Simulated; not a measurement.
# MgPb2N2: an axial (c/a) deformation path

Computed with an electronic-structure code (DFT PBE+D3(BJ), scalar-relativistic, plane waves, PAW, unless a step's input says otherwise).

## Step 1: Starting point

Symmetry: P-3m1, No. 164, trigonal system. The conventional cell has a = 3.392 Å, b = 3.392 Å, c = 9.235 Å, α = 90.00°, β = 90.00°, γ = 120.00°. Mg (site symmetry -3m) has 6 N at 2.34 Å as nearest neighbours. Around Pb (site symmetry 3m) lie 3 N at 2.39 Å. N (site symmetry 3m) is surrounded by 3 Mg at 2.34 Å and 3 Pb at 2.39 Å.

Coordinates:

```
Mg Pb N
1.0
     3.39174    0.00000    0.00000
    -1.69587    2.93734    0.00000
     0.00000    0.00000    9.23496
Mg Pb N
1 2 2
Direct
  0.00000 0.00000 0.00000
  0.66667 0.33333 0.28655
  0.33333 0.66667 0.71345
  0.66667 0.33333 0.86182
  0.33333 0.66667 0.13818
```

Source of the structure: the Materials Project (structure only). Such an entry need not be the stable form.

## Step 2: A first look on a coarse mesh

Contents of input.yaml:

```yaml
crystal:
  lattice:
    - [3.391744212, 0.0, 0.0]
    - [-1.695872106, 2.9373366507, 0.0]
    - [0.0, 0.0, 9.2349600287]
  atoms:
    - { symbol: Mg, position: [0.0, 0.0, 0.0] }
    - { symbol: Pb, position: [0.66666667, 0.33333333, 0.28655] }
    - { symbol: Pb, position: [0.33333333, 0.66666667, 0.71345] }
    - { symbol: "N", position: [0.66666667, 0.33333333, 0.861821] }
    - { symbol: "N", position: [0.33333333, 0.66666667, 0.138179] }
basis:
  ecutwfc: 420
kpoints:
  mp_grid: { grid: [6, 6, 2] }
hamiltonian:
  xc: pbe
  dispersion: d3bj
scf:
  occupations: { method: gaussian, width: 0.1 }
output:
  forces: true
  stress: true
  eigenvalues: true
```

Command:

```sh
dft run input.yaml --threads 1 --pin off --max-ram 1228MiB --backend cpu --events-out ev --progress --plain --runs-dir out
```

**Question.** How long does this run take on 1 thread of an x86-64 CPU, shared host, and how much memory does it need?

About 3.1 s, with a peak of 0.41 GiB.
